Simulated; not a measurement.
**ScGa: a trial structure relaxed**

Where does this trial cell of ScGa go when cell and atoms are let free?

Computed with an electronic-structure code (DFT PBE, scalar-relativistic, plane waves, PAW, unless a step's input says otherwise).

### 1 The starting structure

It takes space group R-3m (No. 166, trigonal). The conventional cell has a = 3.789 Å, b = 3.789 Å, c = 9.976 Å, α = 90.00°, β = 90.00°, γ = 120.00°. Sc (site symmetry -3m) has 6 Ga at 2.75 Å as nearest neighbours. Ga (site symmetry -3m) is surrounded by 6 Sc at 2.75 Å.

Structure file:

```
Sc Ga
1.0
     1.89432    1.09369    3.32541
    -1.89432    1.09369    3.32541
     0.00000   -2.18738    3.32541
Sc Ga
1 1
Direct
  0.00000 0.00000 0.00000
  0.50000 0.50000 0.50000
```

The cell is invented: random cell by space group and Wyckoff sites (R-3m, No. 166). Lengths come from tabulated atomic sizes and are only a guess.

### 2 Probe: one point on a coarse mesh

input.yaml

```yaml
crystal:
  lattice:
    - [1.89432403, 1.09368849, 3.32541404]
    - [-1.89432403, 1.09368849, 3.32541404]
    - [0.0, -2.18737698, 3.32541404]
  atoms:
    - { symbol: Sc, position: [0.0, 0.0, 0.0] }
    - { symbol: Ga, position: [0.5, 0.5, 0.5] }
basis:
  ecutwfc: 420
kpoints:
  mp_grid: { grid: [6, 6, 6] }
hamiltonian:
  xc: pbe
scf:
  occupations: { method: gaussian, width: 0.1 }
  lower_state_search: "off"
output:
  forces: true
  stress: true
  eigenvalues: true
```

The run is started by

```
> dft run input.yaml --threads 1 --pin off --max-ram 2560MiB --backend cpu --events-out ev --progress --plain --runs-dir out
```

Log (excerpt; [...] marks lines left out):

```text
[...]
SCF converged after 6 iterations
Free energy (F): -5919.282673 eV
[...]
E sigma→0 (E₀):  -5919.274745 eV
Entropy (-TS):   -0.015856 eV (-7.928 meV/atom)
Fermi energy:    9.626154 eV
[...]
--- Forces (eV/Å), atoms counted from 1 ---
  atom   1  Sc    -0.00000000     0.00000000     0.00000000
  atom   2  Ga    -0.00000000     0.00000000     0.00000000
[...]
--- Stress (GPa, compression-positive) ---
        1.303283      -0.000000       0.000000
       -0.000000       1.303283      -0.000000
        0.000000      -0.000000       7.914264
  P = ⅓ Tr σ = 3.5069 GPa (35.069 kbar)
--- Band table (eV; the first three rows and the last of 32) ---
  k-point 0: bands = ["-39.6338", "-18.2731", "-18.2396", "-18.2396", "-4.7376", "-4.7376", "-4.6849", "-4.6849", "-4.6728", "1.3544", "10.7392", "11.1847", "11.1847", "11.6618", "11.6618", "13.5652"]
[...]
```

It took 1.5 s on 1 thread of Arm Neoverse V1, shared host; peak memory 0.31 GiB.

From the probe: pressure 3.5 GPa, largest force 0.00 eV/Å, gap on this mesh none (metal). A cheap, loose relaxation comes first.

### 3 Coarse relaxation

input.yaml: that of step 2 with these lines changed.

```diff
@@ -21 +21,6 @@
   eigenvalues: true
+relax:
+  adjacent_minimum: "off"
+  f_tol: 0.04
+  max_steps: 70
+  cell: { stress_tol: 0.4 }
```

The run is started by

```
> dft run input.yaml --threads 1 --pin off --max-ram 2560MiB --backend cpu --events-out ev --progress --plain --runs-dir out
```

Log:

```text
Warning: RAYON_NUM_THREADS=1 ignored (pool sized by the plan → 1); use --threads N
Engine: dft, aarch64-unknown-linux-gnu
Pseudopotentials: kind: paw
Pseudopotential: Sc, paw, valence charge 11, recommended cutoff 420 eV (normal), Sc.paw
Pseudopotential: Ga, paw, valence charge 13, recommended cutoff 420 eV (normal), Ga.paw
Functional definition: PBE
  parameter kappa = 0.804
  parameter beta = 0.06672455060314922
  exchange = pbe_x(kappa = kappa, mu = beta*pi^2/3)
  correlation = pbe_c(beta = beta)
Crystal: 2 atoms, lattice volume = 41.338 Å³
Basis set: ecut = 420 eV, 821 PW (Γ), exchange–correlation on 54×54×54 points (8 copies of the dense FFT grid, shifted against one another)
Bands: 16, of which v1, the nominal top of the filled ones, is band 12 counted from 1 (11 counted from 0)
Symmetry: 12 space group operations
Space group: R-3m (ITA 166), of the structure as read, at distance tolerance 3.5e-5 Å
k-points: 32 of 216
Non-local potential: Sc, projectors of the file, l = 0: 3, l = 1: 2, l = 2: 3, l = 3: 1
Non-local potential: Ga, projectors of the file, l = 0: 2, l = 1: 2, l = 2: 3, l = 3: 1
PAW form: soft (Blöchl's): semilocal exchange-correlation on the pseudo side does not see the compensation charge
PAW one-centre angular grid: Sc, 590 points (default); XC on 64 Gauss nodes
PAW one-centre angular grid: Ga, 590 points (default); XC on 64 Gauss nodes
Initial density: superposition of atomic densities (neutral atoms: chi_scale 0, normalization atom), corrected by the library's trained network
Initial wavefunctions: pseudopotential atomic-orbital guess
Functional: x = pbe(κ = 0.804, μ = 0.2195149727645171), c = pbe(β = 0.06672455060314922)
SCF iter   1: F=—  HF=-5919.283174 eV  |F-HF|=—  |Δ(HF+E_count)|=         —  Δρ=1.48e-3  dr2=1.33e-3  ethr=1.77e-3  ⟨swp⟩=4.7  Hψ=2218  notcnv=0
preconditioner: auto → Kerker (q_TF=auto, 2.492 Å⁻¹)  [metal: Δε(μ)=0.050 eV  Ē_g=12.142 eV  σ=0.100 eV  W_gap=0.28  n_scr=14 (ndim 8)  ℏωp=23.1 eV  f_vac=0.000  D(μ)=3.19/eV (n_scr^D=32)]
SCF iter   2: F=—  HF=-5919.282703 eV  |F-HF|=—  |Δ(HF+E_count)|=   4.72e-4  Δρ=8.02e-4  dr2=3.00e-4  ethr=5.53e-6  ⟨swp⟩=2.1  Hψ=933  notcnv=0
SCF iter   3: F=—  HF=-5919.282694 eV  |F-HF|=—  |Δ(HF+E_count)|=   8.73e-6  Δρ=3.29e-4  dr2=5.91e-5  ethr=1.25e-6  ⟨swp⟩=2.0  Hψ=748  notcnv=0
SCF iter   4: F=—  HF=-5919.282673 eV  |F-HF|=—  |Δ(HF+E_count)|=   2.08e-5  Δρ=1.16e-4  dr2=3.74e-6  ethr=2.46e-7  ⟨swp⟩=2.0  Hψ=759  notcnv=0
SCF iter   5: F=—  HF=-5919.282673 eV  |F-HF|=—  |Δ(HF+E_count)|=   5.70e-7  Δρ=3.60e-5  dr2=4.00e-7  ethr=1.56e-8  ⟨swp⟩=2.1  Hψ=733  notcnv=0
SCF iter   6: F=-5919.282673 eV  HF=-5919.282673 eV  |F-HF|=1.33e-9  |Δ(HF+E_count)|=   2.17e-7  Δρ=7.60e-6  dr2=2.04e-8  ethr=4.17e-10  ⟨swp⟩=5.1  Hψ=2139  notcnv=0
SCF 1 converged in 6 iterations: F = -5919.282673 eV  dr2 = 2.04e-8
relax step   1: F+E_penalty+E_count = -5919.28267312 eV  Δ(F+E_penalty+E_count) = +0.000e0 eV  max|allowed force component| = 4.418e-29 eV/Å  Δτ_max = 0.0000 Å  P = +3.507 GPa  Ω = 41.338 Å³  (6 SCF iters, dr2 threshold 1.00e-7 eV, accepted)
Crystal: 2 atoms, lattice volume = 43.272 Å³
Basis set: ecut = 420 eV, 851 PW (Γ), exchange–correlation on 54×54×54 points (8 copies of the dense FFT grid, shifted against one another)
Initial density: handed on by an earlier stage of this run
Initial wavefunctions: those handed on with the density
iter 1 solved again at ethr=3.45e-5 eV; its pass at ethr=3.10e-3 eV (dr2=8.28e-3 eV) is discarded
SCF iter   1: F=—  HF=-5919.364897 eV  |F-HF|=—  |Δ(HF+E_count)|=         —  Δρ=3.78e-3  dr2=8.32e-3  ethr=3.45e-5  ⟨swp⟩=1.9  Hψ=3222  notcnv=0
preconditioner: auto → Kerker (q_TF=auto, 2.473 Å⁻¹)  [metal: Δε(μ)=0.025 eV  Ē_g=12.132 eV  σ=0.100 eV  W_gap=0.14  n_scr=14 (ndim 8)  ℏωp=22.6 eV  f_vac=0.000  D(μ)=2.64/eV (n_scr^D=26)]
SCF iter   2: F=—  HF=-5919.363083 eV  |F-HF|=—  |Δ(HF+E_count)|=   1.81e-3  Δρ=1.79e-3  dr2=1.89e-3  ethr=3.45e-5  ⟨swp⟩=2.6  Hψ=746  notcnv=0
SCF iter   3: F=—  HF=-5919.362496 eV  |F-HF|=—  |Δ(HF+E_count)|=   5.87e-4  Δρ=8.86e-4  dr2=3.95e-4  ethr=7.87e-6  ⟨swp⟩=2.0  Hψ=746  notcnv=0
SCF iter   4: F=—  HF=-5919.362332 eV  |F-HF|=—  |Δ(HF+E_count)|=   1.64e-4  Δρ=2.58e-4  dr2=2.71e-5  ethr=1.65e-6  ⟨swp⟩=2.0  Hψ=762  notcnv=0
SCF iter   5: F=—  HF=-5919.362333 eV  |F-HF|=—  |Δ(HF+E_count)|=   1.24e-6  Δρ=8.71e-5  dr2=2.69e-6  ethr=1.13e-7  ⟨swp⟩=2.0  Hψ=751  notcnv=0
SCF iter   6: F=-5919.362333 eV  HF=-5919.362333 eV  |F-HF|=1.67e-8  |Δ(HF+E_count)|=   1.59e-7  Δρ=1.57e-5  dr2=9.60e-8  ethr=8.33e-10  ⟨swp⟩=3.0  Hψ=2178  notcnv=0
SCF 2 converged in 6 iterations: F = -5919.362333 eV  dr2 = 9.60e-8
relax step   2: F+E_penalty+E_count = -5919.36233323 eV  Δ(F+E_penalty+E_count) = -7.966e-2 eV  max|allowed force component| = 2.104e-30 eV/Å  Δτ_max = 0.0000 Å  P = +0.031 GPa  Ω = 43.272 Å³  energy of the carried Pulay correction = -3.635e-4 eV  (6 SCF iters, dr2 threshold 2.00e-7 eV, accepted)
Crystal: 2 atoms, lattice volume = 43.322 Å³
Basis set: ecut = 420 eV, 847 PW (Γ), exchange–correlation on 54×54×54 points (8 copies of the dense FFT grid, shifted against one another)
iter 1 solved again at ethr=2.64e-5 eV; its pass at ethr=3.10e-3 eV (dr2=6.33e-3 eV) is discarded
SCF iter   1: F=—  HF=-5919.440424 eV  |F-HF|=—  |Δ(HF+E_count)|=         —  Δρ=3.43e-3  dr2=6.09e-3  ethr=2.64e-5  ⟨swp⟩=1.9  Hψ=3451  notcnv=0
preconditioner: auto → Kerker (q_TF=auto, 2.473 Å⁻¹)  [metal: Δε(μ)=0.009 eV  Ē_g=12.044 eV  σ=0.100 eV  W_gap=0.05  n_scr=14 (ndim 8)  ℏωp=22.6 eV  f_vac=0.000  D(μ)=3.31/eV (n_scr^D=34)]
SCF iter   2: F=—  HF=-5919.439529 eV  |F-HF|=—  |Δ(HF+E_count)|=   8.96e-4  Δρ=2.15e-3  dr2=2.53e-3  ethr=2.54e-5  ⟨swp⟩=1.0  Hψ=512  notcnv=0
SCF iter   3: F=—  HF=-5919.438936 eV  |F-HF|=—  |Δ(HF+E_count)|=   5.93e-4  Δρ=1.81e-4  dr2=1.00e-5  ethr=1.05e-5  ⟨swp⟩=2.0  Hψ=607  notcnv=0
SCF iter   4: F=—  HF=-5919.438934 eV  |F-HF|=—  |Δ(HF+E_count)|=   2.33e-6  Δρ=1.61e-4  dr2=5.89e-6  ethr=4.17e-8  ⟨swp⟩=3.0  Hψ=1006  notcnv=0
SCF iter   5: F=—  HF=-5919.438932 eV  |F-HF|=—  |Δ(HF+E_count)|=   1.36e-6  Δρ=6.24e-5  dr2=1.14e-6  ethr=2.46e-8  ⟨swp⟩=2.0  Hψ=739  notcnv=0
SCF iter   6: F=-5919.438932 eV  HF=-5919.438932 eV  |F-HF|=5.38e-8  |Δ(HF+E_count)|=   1.00e-7  Δρ=1.75e-5  dr2=1.75e-7  ethr=8.33e-10  ⟨swp⟩=3.8  Hψ=2259  notcnv=0
SCF 3 converged in 6 iterations: F = -5919.438932 eV  dr2 = 1.75e-7
relax step   3: F+E_penalty+E_count = -5919.43893211 eV  Δ(F+E_penalty+E_count) = -7.660e-2 eV  max|allowed force component| = 4.207e-29 eV/Å  Δτ_max = 0.0000 Å  P = -0.588 GPa  Ω = 43.322 Å³  energy of the carried Pulay correction = -3.750e-4 eV  (6 SCF iters, dr2 threshold 2.00e-7 eV, accepted)
[... from here on, the SCF cycles and remarks between the steps are left out ...]
relax step   4: F+E_penalty+E_count = -5919.53047657 eV  Δ(F+E_penalty+E_count) = -9.154e-2 eV  max|allowed force component| = 2.524e-29 eV/Å  Δτ_max = 0.0000 Å  P = -0.301 GPa  Ω = 42.582 Å³  energy of the carried Pulay correction = -2.413e-4 eV  (7 SCF iters, dr2 threshold 2.00e-7 eV, accepted)
relax step   5: F+E_penalty+E_count = -5919.60971910 eV  Δ(F+E_penalty+E_count) = -7.924e-2 eV  max|allowed force component| = 1.262e-29 eV/Å  Δτ_max = 0.0000 Å  P = +0.203 GPa  Ω = 41.643 Å³  energy of the carried Pulay correction = -6.752e-5 eV  (7 SCF iters, dr2 threshold 2.00e-7 eV, accepted)
relax step   6: F+E_penalty+E_count = -5919.63971937 eV  Δ(F+E_penalty+E_count) = -3.000e-2 eV  max|allowed force component| = 1.998e-29 eV/Å  Δτ_max = 0.0000 Å  P = +0.319 GPa  Ω = 40.818 Å³  energy of the carried Pulay correction = +8.822e-5 eV  (7 SCF iters, dr2 threshold 2.00e-7 eV, accepted)
relax step   7: F+E_penalty+E_count = -5919.49083430 eV  Δ(F+E_penalty+E_count) = +1.489e-1 eV  max|allowed force component| = 2.524e-29 eV/Å  Δτ_max = 0.0000 Å  P = -8.223 GPa  Ω = 46.411 Å³  energy of the carried Pulay correction = -9.277e-4 eV  (8 SCF iters, dr2 threshold 2.00e-7 eV, rejected (line search))
relax step   8: F+E_penalty+E_count = -5919.64013710 eV  Δ(F+E_penalty+E_count) = -4.177e-4 eV  max|allowed force component| = 2.945e-29 eV/Å  Δτ_max = 0.0000 Å  P = +0.120 GPa  Ω = 40.973 Å³  energy of the carried Pulay correction = +5.826e-5 eV  (9 SCF iters, accepted)
relax step   9: F+E_penalty+E_count = -5919.66926587 eV  Δ(F+E_penalty+E_count) = -2.913e-2 eV  max|allowed force component| = 3.366e-29 eV/Å  Δτ_max = 0.0000 Å  P = +1.167 GPa  Ω = 40.973 Å³  stress off target by 2.93e0 GPa  SCF on the basis re-selected at this cell (its energy is not comparable with the rows above)  (7 SCF iters)
relax step  10: F+E_penalty+E_count = -5919.67707404 eV  Δ(F+E_penalty+E_count) = -7.808e-3 eV  max|allowed force component| = 1.052e-29 eV/Å  Δτ_max = 0.0000 Å  P = +0.293 GPa  Ω = 41.354 Å³  energy of the carried Pulay correction = -7.493e-5 eV  (5 SCF iters, dr2 threshold 2.00e-7 eV, accepted)
relax step  11: F+E_penalty+E_count = -5919.67818648 eV  Δ(F+E_penalty+E_count) = -1.112e-3 eV  max|allowed force component| = 3.155e-29 eV/Å  Δτ_max = 0.0000 Å  P = +0.027 GPa  Ω = 41.444 Å³  energy of the carried Pulay correction = -9.106e-5 eV  (5 SCF iters, dr2 threshold 2.00e-7 eV, accepted)
iter 1 solved again at ethr=1.88e-8 eV; its pass at ethr=3.10e-3 eV (dr2=4.51e-6 eV) is discarded
SCF iter   1: F=—  HF=-5919.678088 eV  |F-HF|=—  |Δ(HF+E_count)|=         —  Δρ=3.43e-4  dr2=1.07e-6  ethr=1.88e-8  ⟨swp⟩=2.9  Hψ=3517  notcnv=0
preconditioner: auto → Kerker (q_TF=auto, 2.491 Å⁻¹)  [metal: Δε(μ)=0.010 eV  Ē_g=12.040 eV  σ=0.100 eV  W_gap=0.06  n_scr=14 (ndim 8)  ℏωp=23.1 eV  f_vac=0.000  D(μ)=1.99/eV (n_scr^D=20)]
SCF iter   2: F=—  HF=-5919.678234 eV  |F-HF|=—  |Δ(HF+E_count)|=   1.46e-4  Δρ=1.74e-4  dr2=2.87e-7  ethr=4.47e-9  ⟨swp⟩=1.0  Hψ=512  notcnv=0
SCF iter   3: F=—  HF=-5919.678286 eV  |F-HF|=—  |Δ(HF+E_count)|=   5.16e-5  Δρ=7.79e-6  dr2=9.23e-9  ethr=1.20e-9  ⟨swp⟩=2.0  Hψ=753  notcnv=0
SCF iter   4: F=-5919.678286 eV  HF=-5919.678286 eV  |F-HF|=1.01e-10  |Δ(HF+E_count)|=   2.90e-8  Δρ=1.31e-6  dr2=8.55e-10  ethr=5.33e-12  ⟨swp⟩=4.0  Hψ=1654  notcnv=0
SCF 12 converged in 4 iterations: F = -5919.678286 eV  dr2 = 8.55e-10
relax step  12: F+E_penalty+E_count = -5919.67828585 eV  Δ(F+E_penalty+E_count) = -9.937e-5 eV  max|allowed force component| = 3.787e-29 eV/Å  Δτ_max = 0.0000 Å  P = +0.026 GPa  Ω = 41.444 Å³  stress off target by 1.17e-1 GPa  SCF on the basis re-selected at this cell (its energy is not comparable with the rows above)  (4 SCF iters)
basis re-selected at this cell: Δ(F+E_penalty+E_count) = -9.937e-5 eV, ΔP = -0.001 GPa vs the last step (what re-selecting the basis moved, of the pressure what is left beyond the Pulay correction that the steps carried, after the strain that the cell walked since its last selection, with what the two solves' SCF thresholds leave and, on support functions, any second-order correction that the steps lacked; it is no measure of the basis error at this ecutwfc). This SCF's stress stands 1.17e-1 GPa from its target on what of the cell is left free (relax.cell.stress_tol is 4.00e-1 GPa) and its largest allowed force component is 3.79e-29 eV/Å (relax.f_tol is 4.00e-2 eV/Å): within both
SCF converged after 4 iterations
Free energy (F): -5919.678286 eV
Harris-Foulkes:  -5919.678286 eV  (|F-HF|=1.01e-10)
Internal energy: -5919.668343 eV  (E = F + TS)
E sigma→0 (E₀):  -5919.673314 eV
Entropy (-TS):   -0.009943 eV (-4.971 meV/atom)
Fermi energy:    9.880535 eV
--- Per-component energies (eV) ---
  E_band       = -192.337573
  E_kinetic    = 376.585329
  E_local      = -2657.489255  (includes V_loc(G=0)·N_el)
  E_nonlocal   = 503.824843
  E_hartree    = 1146.586603
  E_xc         = -174.474391
  E_vxc        = -188.343966  (∫ρ·V_xc dr)
  E_paw        = -2940.090453  (= ΣΔE_a)
  E_vpaw       = -520.087289  (= ΣTr[D̂ρ^β])
  E_aug_tail   = -0.000082  (compensation charges beyond the density's cutoff)
  E_ewald      = -2174.610938
  E_smearing   = -0.009943  (= −TS)
  E_closure    = -0.000000  (closes the sum)
  Σ components = -5919.678286   (vs F -5919.678286, Δ=0.00e0)
--- Forces (eV/Å), atoms counted from 1 ---
  atom   1  Sc    -0.00000000    -0.00000000     0.00000000
  atom   2  Ga    -0.00000000     0.00000000    -0.00000000
  max |Σ_I F_I| component: 5.89e-29 eV/Å
--- Stress (GPa, compression-positive) ---
       -0.019316      -0.000000       0.000000
       -0.000000      -0.019316      -0.000000
        0.000000      -0.000000       0.117412
  P = ⅓ Tr σ = 0.0263 GPa (0.263 kbar)
--- Band table (eV; the first three rows and the last of 32) ---
  k-point 0: bands = ["-39.6449", "-18.3905", "-18.1052", "-18.1052", "-4.5653", "-4.5653", "-4.4831", "-4.4616", "-4.4616", "1.2458", "9.1364", "9.9648", "11.5494", "11.5494", "12.3977", "12.3977"]
  k-point 1: bands = ["-39.6379", "-18.3829", "-18.1650", "-18.1192", "-4.5697", "-4.5431", "-4.4713", "-4.4659", "-4.4617", "1.7750", "9.0829", "10.0005", "11.0156", "11.9141", "11.9975", "12.6846"]
  k-point 2: bands = ["-39.6240", "-18.3676", "-18.2826", "-18.1469", "-4.5821", "-4.5001", "-4.4900", "-4.4600", "-4.4300", "3.2934", "8.5796", "8.8626", "10.6376", "11.2471", "12.4014", "12.8970"]
  k-point 31: bands = ["-39.6443", "-18.4080", "-18.1063", "-18.1063", "-4.5601", "-4.5601", "-4.4740", "-4.4534", "-4.4534", "2.4172", "5.5239", "11.1859", "11.2178", "11.2178", "12.4178", "12.4178"]
--- Relaxed structure (10 steps of the walk, 9 accepted, 2 SCFs on fresh bases) ---
  F+E_penalty+E_count = -5919.67828585 eV   max|allowed force component| = 3.787e-29 eV/Å   (the final SCF, on the basis selected at the relaxed cell)
  cell:  # Å, volume = 41.4440 Å³
    - [1.680337957310719, 0.9701435719828895, 4.237192152560951]
    - [-1.680337957310719, 0.9701435719828895, 4.237192152560951]
    - [-2.0267805809259062e-33, -1.9402871439657796, 4.237192152560951]
  atoms:
    - { symbol: Sc, position: [1.3934357342418087e-33, -1.4851847327203379e-33, 3.091241601017599e-34] }
    - { symbol: Ga, position: [0.5000000000000001, 0.5000000000000001, 0.5] }
```

Wall time 20 s (1 thread of Arm Neoverse V1, shared host); peak memory 0.34 GiB.

Relaxation path:

| step | energy from step 1 (eV/cell) | largest force component (eV/Å) | pressure (GPa) | volume (Å³) |
| --- | --- | --- | --- | --- |
| 1 | 0.0000 | 0.0000 | 3.51 | 41.34 |
| 2 | -0.0797 | 0.0000 | 0.03 | 43.27 |
| 3 | -0.1563 | 0.0000 | -0.59 | 43.32 |
| 4 | -0.2478 | 0.0000 | -0.30 | 42.58 |
| 5 | -0.3270 | 0.0000 | 0.20 | 41.64 |
| 6 | -0.3570 | 0.0000 | 0.32 | 40.82 |
| 7 | -0.2082 | 0.0000 | -8.22 | 46.41 |
| 8 | -0.3575 | 0.0000 | 0.12 | 40.97 |
| 9 | -0.3866 | 0.0000 | 1.17 | 40.97 |
| 10 | -0.3944 | 0.0000 | 0.29 | 41.35 |
| 11 | -0.3955 | 0.0000 | 0.03 | 41.44 |
| 12 | -0.3956 | 0.0000 | 0.03 | 41.44 |

Step 1 is the start. Steps 9, 12 each repeat the geometry before them on a plane-wave basis chosen anew, so the energy can jump there without any move. Step 7 was tried and not accepted.

Lengths and angles in the start's conventional setting:

|  | before | after | change |
| --- | --- | --- | --- |
| a (Å) | 3.789 | 3.361 | -11.3 % |
| b (Å) | 3.789 | 3.361 | -11.3 % |
| c (Å) | 9.976 | 12.712 | +27.4 % |
| volume (Å³/atom) | 20.67 | 20.72 | +0.3 % |
| shortest distance (Å) | 2.748 | 2.873 | +4.6 % |
| space group (0.01 Å) | R-3m | R-3m | same |

The run keeps the 12 symmetry operations of the start, so it could not have lowered the symmetry.

### 4 Spin check on a coarse mesh

input.yaml

```yaml
crystal:
  lattice:
    - [1.6803379573, 0.970143572, 4.2371921526]
    - [-1.6803379573, 0.970143572, 4.2371921526]
    - [0.0, -1.940287144, 4.2371921526]
  atoms:
    - { symbol: Sc, position: [0.0, 0.0, 0.0], spin: 1.0 }
    - { symbol: Ga, position: [0.5, 0.5, 0.5] }
basis:
  ecutwfc: 420
kpoints:
  mp_grid: { grid: [6, 6, 6] }
hamiltonian:
  xc: pbe
scf:
  occupations: { method: gaussian, width: 0.1 }
  lower_state_search: "off"
output:
  forces: true
  stress: true
  eigenvalues: true
  populations: true
magnetization:
  spin_polarized: true
```

The run is started by

```
> dft run input.yaml --threads 1 --pin off --max-ram 2560MiB --backend cpu --events-out ev --progress --plain --runs-dir out
```

Log (excerpt; [...] marks lines left out):

```text
[...]
SCF converged after 15 iterations
Magnetization: 0.0000 μB (12.0000 up, 12.0000 down)
Absolute magnetization: 0.0000 μB (∫|ρ↑−ρ↓|, with the PAW one-centre terms)
Spin contamination: 0.0000 ħ² per cell (⟨S²⟩ above its minimum at these occupations)
Per-site moments (μB) at R_I (Å): [(-1.3454412753832443e-7, 1.185043188180747), (2.2957981549538196e-6, 1.185043188180747)]
Free energy (F): -5919.678286 eV
[...]
E sigma→0 (E₀):  -5919.673314 eV
Entropy (-TS):   -0.009943 eV (-4.971 meV/atom)
Fermi energy:    9.880537 eV
[...]
--- Forces (eV/Å), atoms counted from 1 ---
  atom   1  Sc    -0.00000000     0.00000000     0.00000000
  atom   2  Ga    -0.00000000     0.00000000    -0.00000000
[...]
--- Stress (GPa, compression-positive) ---
       -0.019259       0.000000       0.000000
        0.000000      -0.019259      -0.000000
        0.000000      -0.000000       0.117379
  P = ⅓ Tr σ = 0.0263 GPa (0.263 kbar)
--- Band table (eV; the first three rows and the last of 64) ---
  k-point 0 ↑: bands = ["-39.6449", "-18.3905", "-18.1052", "-18.1052", "-4.5653", "-4.5653", "-4.4831", "-4.4616", "-4.4616", "1.2458", "9.1365", "9.9648", "11.5495", "11.5495", "12.3977", "12.3977", "16.2328"]
[...]
--- Löwdin populations: 2 sites ---
  site symbol       q [e]    m [muB]
     0     Sc     10.2751    -0.0000
     1     Ga     13.6648     0.0000
  spilling = 0.002507 (of n_electrons = 24.000000)
```

Run time: 5.4 s. Hardware: 1 thread of Arm Neoverse V1, shared host; peak memory 0.34 GiB.

Site by site:

```csv
atom,Löwdin electrons
Sc1,10.28
Ga2,13.66
```

The same cell is solved with trial moments on Sc. The largest site moment that stays is 0.00 μB and the cell's total 0.00 μB. The workflow keeps spin only above 0.25 μB on a site, so the next run goes without spin.

(Continued in part 2 of 2.)
